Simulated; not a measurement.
# F2GeH3N: vertical spin-state energies in Python

Which spin state of F2GeH3N lies lowest at this geometry? The task is vertical spin-state energies, for F2GeH3N.

Program: an electronic-structure code through its Python package. Level of theory: r2SCAN+D3(BJ)/6-31G*. These are calculated values, not measurements.

## (1) The system

Bond lengths: N1–Ge2 1.801 Å, Ge2–F3 1.730 Å, Ge2–F4 1.701 Å, N1–H5 1.050 Å, N1–H6 1.085 Å, Ge2–H7 1.566 Å. Angles: N1–Ge2–F3 108.4°, N1–Ge2–F4 112.0°, N1–Ge2–H7 109.7°, F3–Ge2–F4 108.6°, F3–Ge2–H7 109.1°, F4–Ge2–H7 108.9°, Ge2–N1–H5 109.8°, Ge2–N1–H6 109.6°, H5–N1–H6 102.3°.

The script holds or builds the structure itself.

## (2) The script

spin_f2geh3n.py

```python
"""Vertical spin-state energies of F2GeH3N."""

import dft as az

GEOMETRY = """
N    -0.50610    1.05270    0.04760
Ge    0.49310   -0.44350   -0.02990
F     1.36310   -0.59690    1.45730
F    -0.45970   -1.83520   -0.24820
H    -1.23830    0.95300    0.79370
H    -1.10480    1.13860   -0.85300
H     1.51400   -0.33670   -1.21310
"""


def main() -> None:
    mol = az.Crystal.molecule()
    for line in GEOMETRY.strip().splitlines():
        symbol, *xyz = line.split()
        mol = mol.atom(symbol, [float(v) for v in xyz])

    calc = mol.calculation()
    calc = calc.basis(gaussian="6-31G*")
    calc = calc.functional("r2scan", dispersion="d3bj")
    found = {}
    for unpaired in [0, 2, 4]:
        rep = calc.spin("collinear", total=unpaired).run(threads=1, backend="cpu").report
        s = unpaired / 2
        found[unpaired] = rep["free_energy_ev"]
        print(f"2S+1 = {unpaired + 1}: E = {found[unpaired]:.5f} eV, <S^2> = {abs(rep['mean_field']['state']['spin_squared']):.3f} (pure state {s * (s + 1):.2f})")
    lowest = min(found, key=found.get)
    for unpaired, e in found.items():
        print(f"multiplicity {unpaired + 1}: {96.485332 * (e - found[lowest]):.1f} kJ/mol above the lowest")


if __name__ == "__main__":
    main()
```

## (3) The run

Started as:

```sh
python spin_f2geh3n.py
```

The log of the run:

```text
DeckWarning: the engine holds no damping parameters fitted to this dispersion correction and functional, so the run takes those fitted to r2scan beside the three-body term, which d3bj leaves out (hamiltonian.dispersion, under Limitations)
2S+1 = 1: E = -63481.60873 eV, <S^2> = 0.000 (pure state 0.00)
2S+1 = 3: E = -63475.12119 eV, <S^2> = 2.005 (pure state 2.00)
2S+1 = 5: E = -63467.05041 eV, <S^2> = 6.010 (pure state 6.00)
multiplicity 1: 0.0 kJ/mol above the lowest
multiplicity 3: 626.0 kJ/mol above the lowest
multiplicity 5: 1404.7 kJ/mol above the lowest
```

(Warnings from the package without file and line.)

Run time: 57 s. Hardware: 1 thread of Arm Neoverse V2, shared host; peak memory 0.29 GiB.

Lines on the test bed's own set-up are left out of the output.

## (4) The runs side by side

One row for each of the 3 runs:

| run | 2S+1 | energy from run 1 (eV) | <S²> | SCF cycles | CPU time (s) |
| --- | --- | --- | --- | --- | --- |
| 1 | 1 | 0.0000 | 0.00 | 16 | 9.5 |
| 2 | 3 | 6.4875 | 2.01 | 36 | 15 |
| 3 | 5 | 14.5583 | 6.01 | 80 | 31 |

## (5) Outcome

| quantity | value |
| --- | --- |
| runs compared | 3 |
| lowest | run 1 (2S+1 = 1) |
| next above it by | 6.488 eV |

In order: multiplicity 1 (+0.00 eV), multiplicity 3 (+6.49 eV) and multiplicity 5 (+14.56 eV), all at the one geometry. What to keep in mind:
- The geometry is a force-field or estimated start, not a minimum of this method, and the basis set is short of its limit. All parts are taken at fixed geometry, without zero-point energy.
- A dispersion term here runs with damping parameters fitted for another variant or functional.
